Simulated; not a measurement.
# ZnPtCl6 (element-swapped structure): how the settings move a single-point run, part 2 of 2

Question: which choices in the input matter for ZnPtCl6 (element-swapped structure)?

Reference level DFT PBE, plane waves, PAW, scalar-relativistic, no spin polarisation. The steps go on from the part before.

## (5) Variant: xc rpbe

File input.yaml:

```yaml
crystal:
  lattice:
    - [6.211505, 0.0, 0.0]
    - [-3.105752, 5.379323, 0.0]
    - [-3.105752, 1.793108, 5.915773]
  atoms:
    - { symbol: Cl, position: [0.248, 0.085, 0.787] }
    - { symbol: Cl, position: [0.915, 0.376, 0.787] }
    - { symbol: Cl, position: [0.624, 0.752, 0.787] }
    - { symbol: Cl, position: [0.752, 0.915, 0.213] }
    - { symbol: Cl, position: [0.085, 0.624, 0.213] }
    - { symbol: Cl, position: [0.376, 0.248, 0.213] }
    - { symbol: Zn, position: [0.5, 0.5, 0.5] }
    - { symbol: Pt, position: [0.0, 0.0, 0.0] }
  symmetry: { tolerance: 0.0003 }
kpoints:
  mp_grid: { grid: [4, 4, 4], shift: [0, 0, 0] }
magnetization:
  spin_polarized: false
scf:
  occupations: { method: fermi_dirac }
hamiltonian:
  pseudopotentials: { kind: paw }
  xc: rpbe
basis:
  ecutwfc: 420
output:
  forces: true
  stress: true
  eigenvalues: true
```

The run is started by

```console
> dft run input.yaml --threads 1 --pin off --max-ram 2560MiB --backend cpu --events-out ev --progress --plain --runs-dir out
```

Output:

```text
Warning: crystal.lattice misses the space group found at crystal.symmetry.tolerance 3.0e-4 in a digit that the deck types, which is why this is a warning: making the lattice exact moves one of its numbers by a whole unit of that number's last typed decimal, or more. The operation that it misses by the most changes a squared length by the fraction 6.53e-7. The run uses the lattice that is a stretch of the typed one, with no rotation, onto the one that keeps every operation to a double's rounding (on a very oblique basis the stretch itself rounds by more); the deck's lattice vector that moved farthest moved by 1.13e-6 Å. To run the lattice as typed, set crystal.symmetry.tolerance under 6.53e-7, the least fraction by which an operation that the lattice misses changes a squared length (the same key also sets how far an atom may lie from its image, so lowering it can lose operations that the atoms keep only within it), or set crystal.symmetry.detect: false (a key that needs symmetry detection or time reversal refuses this as the deck is read). crystal.lattice made exact, in Å and degrees: [[6.211506082108044, -2.8867513685965744e-7, -1.749984373932627e-7], [-3.105752791054024, 5.379322207204683, -6.405386120978343e-8], [-3.105752791054012, 1.7931076652932552, 5.915773036981539]]. Pasted over the deck's crystal.lattice, beside positions in fractional coordinates, it runs the same cell (given as lengths and angles, that cell in the form's own orientation, a rigid turn of the misfit's size from the one run here, for which a checkpoint.post_process_only pass over this run's state can be refused: where this run relaxes nothing, give such a pass this deck's own crystal.lattice, as typed; behind a relaxation, as crystal.lattice, the state's own cell, identity.cell in its checkpoint.json), and a matrix so pasted ends this notice, except on a very skew basis of the lattice, where the rounding of the pasted numbers themselves can read as a misfit: the cell is then moved again, and that move is told again. The lattice as run is in this notice's lattice.as_run_ang field (Run.prep()["deck_notices"] in Python, the deck_notice line of an events file, deck_notices of dft run --dry-run=json, or deck_notices in record.json in the deck's checkpoint.write directory).
Warning: RAYON_NUM_THREADS=1 ignored (pool sized by the plan → 1); use --threads N
Engine: dft, x86_64-unknown-linux-gnu
Pseudopotentials: kind: paw
Pseudopotential: Cl, paw, valence charge 7, recommended cutoff 420 eV (normal), Cl.paw
Pseudopotential: Zn, paw, valence charge 12, recommended cutoff 420 eV (normal), Zn.paw
Pseudopotential: Pt, paw, valence charge 18, recommended cutoff 420 eV (normal), Pt.paw
Functional definition: RPBE
  parameter kappa = 0.804
  parameter beta = 0.06672455060314922
  exchange = rpbe_x(kappa = kappa, mu = beta*pi^2/3)
  correlation = pbe_c(beta = beta)
Crystal: 8 atoms, lattice volume = 197.668 Å³
Basis set: ecut = 420 eV, 3889 PW (Γ), exchange–correlation on 90×90×96 points (8 copies of the dense FFT grid, shifted against one another)
Bands: 44, of which v1, the nominal top of the filled ones, is band 36 counted from 1 (35 counted from 0)
Symmetry: 6 space group operations
Space group: R-3 (ITA 148), of the structure as read, at distance tolerance 1.7e-3 Å
k-points: 14 of 64
Non-local potential: Cl, projectors of the file, l = 0: 2, l = 1: 2, l = 2: 2
Non-local potential: Zn, projectors of the file, l = 0: 2, l = 1: 2, l = 2: 3, l = 3: 1
Non-local potential: Pt, projectors of the file, l = 0: 3, l = 1: 2, l = 2: 2, l = 3: 1
PAW form: soft (Blöchl's): semilocal exchange-correlation on the pseudo side does not see the compensation charge
PAW frozen core: Cl, regenerated for the run's functional, and the local potential with it (the file was generated under x = pbe(κ = 0.804, μ = 0.2195149727645171), c = pbe(β = 0.06672455060314922))
PAW frozen core: Zn, regenerated for the run's functional, and the local potential with it (the file was generated under x = pbe(κ = 0.804, μ = 0.2195149727645171), c = pbe(β = 0.06672455060314922))
PAW frozen core: Pt, regenerated for the run's functional, and the local potential with it (the file was generated under x = pbe(κ = 0.804, μ = 0.2195149727645171), c = pbe(β = 0.06672455060314922))
PAW one-centre angular grid: Cl, 110 points (default); XC on 64 Gauss nodes
PAW one-centre angular grid: Zn, 590 points (default); XC on 64 Gauss nodes
PAW one-centre angular grid: Pt, 590 points (default); XC on 64 Gauss nodes
Initial density: superposition of atomic densities (neutral atoms: chi_scale 0, normalization atom), corrected by the library's trained network
Initial wavefunctions: pseudopotential atomic-orbital guess
Functional: x = rpbe, c = pbe(β = 0.06672455060314922)
SCF iter   1: F=—  HF=-22364.772308 eV  |F-HF|=—  |Δ(HF+E_count)|=         —  Δρ=4.53e-3  dr2=3.15e-2  ethr=1.77e-3  ⟨swp⟩=7.4  Hψ=2632  notcnv=0  defer=8
preconditioner: auto → Resta (q_TF=auto, 2.306 Å⁻¹)  ε∞=4.8  [insulator: Δε(μ)=1.270 eV  Ē_g=10.841 eV  σ=0.100 eV  W_gap=1.00  n_scr=46 (ndim 8)  ℏωp=21.1 eV  f_vac=0.094  D(μ)=0.02/eV (n_scr^D=0)  ε∞_Penn≈4.8]
SCF iter   2: F=—  HF=-22364.767726 eV  |F-HF|=—  |Δ(HF+E_count)|=   4.58e-3  Δρ=2.12e-3  dr2=6.88e-3  ethr=4.37e-5  ⟨swp⟩=2.4  Hψ=1028  notcnv=0  defer=9
SCF iter   3: F=—  HF=-22364.767893 eV  |F-HF|=—  |Δ(HF+E_count)|=   1.68e-4  Δρ=1.08e-3  dr2=1.65e-3  ethr=9.56e-6  ⟨swp⟩=2.8  Hψ=1124  notcnv=0
automatic band count: iteration 3 solves 43 bands in place of 44: the levels show a gap, and the empty bands left out lie too high to hold charge; the band table lists the bands solved (type scf.n_extra_bands for more)
SCF iter   4: F=—  HF=-22364.767705 eV  |F-HF|=—  |Δ(HF+E_count)|=   1.88e-4  Δρ=2.65e-4  dr2=1.47e-4  ethr=2.30e-6  ⟨swp⟩=2.0  Hψ=741  notcnv=0
SCF iter   5: F=—  HF=-22364.767865 eV  |F-HF|=—  |Δ(HF+E_count)|=   1.59e-4  Δρ=1.22e-4  dr2=4.00e-5  ethr=2.04e-7  ⟨swp⟩=2.0  Hψ=965  notcnv=0
SCF iter   6: F=—  HF=-22364.767945 eV  |F-HF|=—  |Δ(HF+E_count)|=   7.98e-5  Δρ=6.39e-5  dr2=1.05e-5  ethr=5.56e-8  ⟨swp⟩=2.0  Hψ=965  notcnv=0
SCF iter   7: F=—  HF=-22364.767954 eV  |F-HF|=—  |Δ(HF+E_count)|=   9.63e-6  Δρ=1.21e-5  dr2=4.12e-7  ethr=1.46e-8  ⟨swp⟩=2.0  Hψ=896  notcnv=0
SCF iter   8: F=-22364.767956 eV  HF=-22364.767956 eV  |F-HF|=1.07e-7  |Δ(HF+E_count)|=   1.53e-6  Δρ=3.91e-6  dr2=4.03e-8  ethr=1.39e-10  ⟨swp⟩=7.5  Hψ=2582  notcnv=0
SCF 1 converged in 8 iterations: F = -22364.767956 eV  dr2 = 4.03e-8
SCF converged after 8 iterations
Free energy (F): -22364.767956 eV
Harris-Foulkes:  -22364.767956 eV  (|F-HF|=1.07e-7)
Internal energy: -22364.766443 eV  (E = F + TS)
E sigma→0 (E₀):  -22364.767199 eV
Entropy (-TS):   -0.001513 eV (-0.189 meV/atom)
Fermi energy:    3.866948 eV
--- Per-component energies (eV) ---
  E_band       = -616.310507
  E_kinetic    = 1727.823323
  E_local      = -7241.994160  (includes V_loc(G=0)·N_el)
  E_nonlocal   = 985.804850
  E_hartree    = 2831.355061
  E_xc         = -1038.577846
  E_vxc        = -1078.693974  (∫ρ·V_xc dr)
  E_paw        = -15281.440260  (= ΣΔE_a)
  E_vpaw       = -671.960951  (= ΣTr[D̂ρ^β])
  E_aug_tail   = 0.000348  (compensation charges beyond the density's cutoff)
  E_ewald      = -4347.374884
  E_core_change = -0.362875  (= ΣΔE_core)
  E_smearing   = -0.001513  (= −TS)
  E_closure    = -0.000000  (closes the sum)
  Σ components = -22364.767956   (vs F -22364.767956, Δ=0.00e0)
--- Forces (eV/Å), atoms counted from 1 ---
  atom   1  Cl     0.64507797     0.10111078    -0.94645470
  atom   2  Cl    -0.41010355     0.50809850    -0.94645468
  atom   3  Cl    -0.23497450    -0.60920936    -0.94645465
  atom   4  Cl    -0.64507797    -0.10111078     0.94645470
  atom   5  Cl     0.41010355    -0.50809850     0.94645468
  atom   6  Cl     0.23497450     0.60920936     0.94645465
  atom   7  Zn    -0.00000000    -0.00000000     0.00000000
  atom   8  Pt     0.00000000     0.00000000     0.00000000
  max |Σ_I F_I| component: 1.11e-16 eV/Å
--- Stress (GPa, compression-positive) ---
        2.606065       0.000001      -0.000000
       -0.000001       2.606065      -0.000000
       -0.000000      -0.000000       1.139728
  P = ⅓ Tr σ = 2.1173 GPa (21.173 kbar)
--- Band table (eV; the first three rows and the last of 14) ---
  k-point 0: bands = ["-95.7170", "-49.9448", "-49.9448", "-49.8705", "-11.6887", "-10.7152", "-10.7152", "-10.5975", "-10.5760", "-10.5760", "-2.9720", "-2.9720", "-2.7304", "-2.7304", "-2.7281", "-2.6387", "-1.7277", "-1.7277", "-1.0806", "-1.0806", "-1.0353", "-0.4281", "-0.4281", "0.0381", "1.0546", "1.2070", "2.1340", "2.1340", "2.1863", "2.2989", "2.2989", "2.4762", "2.5386", "2.5386", "2.8453", "2.8453", "5.4003", "5.4003", "5.5290", "10.0182", "10.0182", "10.3336", "11.0164"]
  k-point 1: bands = ["-95.7170", "-49.9448", "-49.9448", "-49.8704", "-11.6382", "-10.7162", "-10.7162", "-10.6742", "-10.5756", "-10.5756", "-2.9171", "-2.9171", "-2.7252", "-2.7252", "-2.7056", "-2.3992", "-1.9092", "-1.9092", "-1.1082", "-1.1082", "-1.0258", "-0.3663", "-0.1356", "-0.1356", "1.0512", "1.4892", "1.8518", "2.0081", "2.0081", "2.2868", "2.2868", "2.5201", "2.5201", "2.5312", "2.8485", "2.8485", "5.2265", "5.2265", "5.8568", "9.8516", "10.4901", "10.4901", "11.4067"]
  k-point 2: bands = ["-95.7170", "-49.9448", "-49.9448", "-49.8705", "-11.5791", "-10.7590", "-10.7172", "-10.7172", "-10.5753", "-10.5753", "-2.8471", "-2.8471", "-2.7201", "-2.7201", "-2.6997", "-2.0856", "-2.0856", "-2.0352", "-1.0960", "-1.0960", "-0.9569", "-0.8817", "0.1017", "0.1017", "1.0998", "1.4990", "1.7508", "2.0371", "2.0371", "2.1063", "2.1063", "2.5109", "2.5109", "2.5489", "2.8480", "2.8480", "5.0681", "5.0681", "6.1763", "9.4335", "11.1238", "11.1238", "11.6723"]
  k-point 13: bands = ["-95.7170", "-49.9448", "-49.9448", "-49.8704", "-11.4196", "-10.8558", "-10.7835", "-10.7109", "-10.6487", "-10.5372", "-2.9448", "-2.9133", "-2.7235", "-2.7196", "-2.7049", "-2.4393", "-1.9560", "-1.8081", "-1.1696", "-1.0227", "-0.8203", "-0.5462", "0.0352", "0.2618", "1.2050", "1.4902", "1.5665", "1.7461", "1.8072", "2.0718", "2.1607", "2.4807", "2.4990", "2.7506", "2.9647", "3.0150", "4.6594", "5.2352", "6.6488", "9.2973", "10.6581", "11.0104", "11.1855"]
```

Run time: 5.9 s. Hardware: 1 thread of an x86-64 CPU, shared host; peak memory 0.51 GiB.

A change of functional puts the total energy on another scale; the pressure goes from 0.0 to 2.1 GPa, the gap on the mesh goes from 1.21 to 1.25 eV and the largest force goes from 1.06 to 1.15 eV/Å. At this fixed cell a higher pressure means that this functional prefers a larger volume than the reference.

## (6) A run with other settings

File input.yaml:

```yaml
crystal:
  lattice:
    - [6.211505, 0.0, 0.0]
    - [-3.105752, 5.379323, 0.0]
    - [-3.105752, 1.793108, 5.915773]
  atoms:
    - { symbol: Cl, position: [0.248, 0.085, 0.787] }
    - { symbol: Cl, position: [0.915, 0.376, 0.787] }
    - { symbol: Cl, position: [0.624, 0.752, 0.787] }
    - { symbol: Cl, position: [0.752, 0.915, 0.213] }
    - { symbol: Cl, position: [0.085, 0.624, 0.213] }
    - { symbol: Cl, position: [0.376, 0.248, 0.213] }
    - { symbol: Zn, position: [0.5, 0.5, 0.5] }
    - { symbol: Pt, position: [0.0, 0.0, 0.0] }
  symmetry: { tolerance: 0.0003 }
kpoints:
  mp_grid: { grid: [2, 2, 2], shift: [0, 0, 0] }
magnetization:
  spin_polarized: false
scf:
  occupations: { method: fermi_dirac }
  convergence: { dr2_threshold: 0.0001 }
hamiltonian:
  pseudopotentials: { kind: paw }
  xc: pbe
basis:
  ecutwfc: 420
output:
  forces: true
  stress: true
  eigenvalues: true
```

The run is started by

```console
> dft run input.yaml --threads 1 --pin off --max-ram 2560MiB --backend cpu --events-out ev --progress --plain --runs-dir out
```

Output (excerpt; [...] marks lines left out):

```text
Warning: crystal.lattice misses the space group found at crystal.symmetry.tolerance 3.0e-4 in a digit that the deck types, which is why this is a warning: making the lattice exact moves one of its numbers by a whole unit of that number's last typed decimal, or more. The operation that it [...]
Warning: scf.convergence.dr2_threshold = 1e-4 eV is looser than this run's default, which is 1e-7 eV or tighter. The error in the forces grows as the threshold's square root, so leave the key out unless less accurate forces are enough
Warning: output.stress: scf.convergence.dr2_threshold = 1e-4 eV is looser than the 8e-10 eV advised for a printed stress (1e-10 eV for each atom of the cell: 8). What an SCF threshold leaves in a stress goes as its square root, and in the free energy as the threshold itself, and one [...]
Warning: RAYON_NUM_THREADS=1 ignored (pool sized by the plan → 1); use --threads N
[...]
SCF converged after 6 iterations
Free energy (F): -22323.147892 eV
[...]
E sigma→0 (E₀):  -22323.146217 eV
Entropy (-TS):   -0.003350 eV (-0.419 meV/atom)
Fermi energy:    3.722393 eV
[...]
--- Forces (eV/Å), atoms counted from 1 ---
  atom   1  Cl     0.57717432     0.16877252    -0.88609402
  atom   2  Cl    -0.43474851     0.41546134    -0.88609400
  atom   3  Cl    -0.14242588    -0.58423394    -0.88609398
  atom   4  Cl    -0.57717432    -0.16877252     0.88609402
  atom   5  Cl     0.43474851    -0.41546134     0.88609400
  atom   6  Cl     0.14242588     0.58423394     0.88609398
  atom   7  Zn     0.00000000    -0.00000000     0.00000000
  atom   8  Pt     0.00000000     0.00000000     0.00000000
[...]
--- Stress (GPa, compression-positive) ---
        0.355420      -0.000000      -0.000000
        0.000000       0.355420      -0.000000
       -0.000000      -0.000000      -0.907669
  P = ⅓ Tr σ = -0.0656 GPa (-0.656 kbar)
--- Band table (eV) ---
[...]
```

Run time: 2.5 s. Hardware: 1 thread, shared host; peak memory 0.45 GiB.

## (7) Checking the result

This run ends as converged, with warnings (force scf threshold loose, stress scf threshold loose, structure snapped to symmetry). Its log warns: «crystal.lattice misses the space group found at crystal.symmetry.tolerance 3.0e-4 in a digit that the deck types ...»

The suspect setting: scf.convergence.dr2_threshold is 0.0001. The threshold is looser than the default, so the loop may stop short of self-consistency.

The way back: delete scf.convergence.dr2_threshold (the default then holds).

Changing the k-point mesh and convergence setting moves the energy by -3.3 meV/atom. The energy is not variational in the mesh, so the sign tells nothing. Of the settings changed, the mesh is the one that moves energies this far.

## (8) All runs together

This closing draws on all 2 parts.

```
                                                     run     ending   energy change  pressure (GPa)  gap (eV)  force (eV/Å)  cycles   time
                                               reference  converged               0             0.0      1.21          1.06       8  4.4 s
1: eigensolver.kind davidson, xc pbesol, dispersion d3bj  converged  not comparable            -4.0      1.17          0.83       8  8.4 s
    2: symmetry.detect false, xc lda, tolerance left out  converged  not comparable            -4.8      1.11          0.72       9   25 s
                                              3: xc rpbe  converged  not comparable             2.1      1.25          1.15       8  5.9 s
         4: mp_grid.grid [2, 2, 2], dr2_threshold 0.0001  converged   -3.3 meV/atom            -0.1      1.21          1.07       6  2.5 s
```

Times don't compare one to one where runs were asked for different outputs or read a saved state (see the inputs); cycles may leave out searches for a lower state.

Residual by cycle in the longest SCF loop of each run; runs are numbered as in the table. The quantity is the density residual dr2, in eV.

```
cycle  reference    run 1    run 2    run 3    run 4
    1     0.0064   0.0723    0.132   0.0315  0.00628
    2    0.00168   0.0101   0.0256  0.00688  0.00186
    3     3.5e-4  0.00193  0.00607  0.00165   4.2e-4
    4     2.4e-5   1.1e-4   2.2e-4   1.5e-4   2.9e-5
    5     5.0e-6   3.1e-5   3.2e-5   4.0e-5   7.1e-6
    6     2.3e-6   3.7e-6   9.8e-6   1.0e-5   4.1e-6
    7     2.1e-7   4.5e-7   2.2e-6   4.1e-7        -
    8     1.9e-8   3.4e-8   2.0e-7   4.0e-8        -
    9          -        -   7.8e-9        -        -
```

**Reading.** «mp_grid.grid [2, 2, 2], dr2_threshold 0.0001» moves the energy by -3.3 meV/atom. The gap of the reference lacks spin-orbit coupling, though the cell holds Pt.

The reference is no final answer either: spin-orbit coupling, which can shrink the gap with elements this heavy, is left out; the structure is made up and not relaxed.
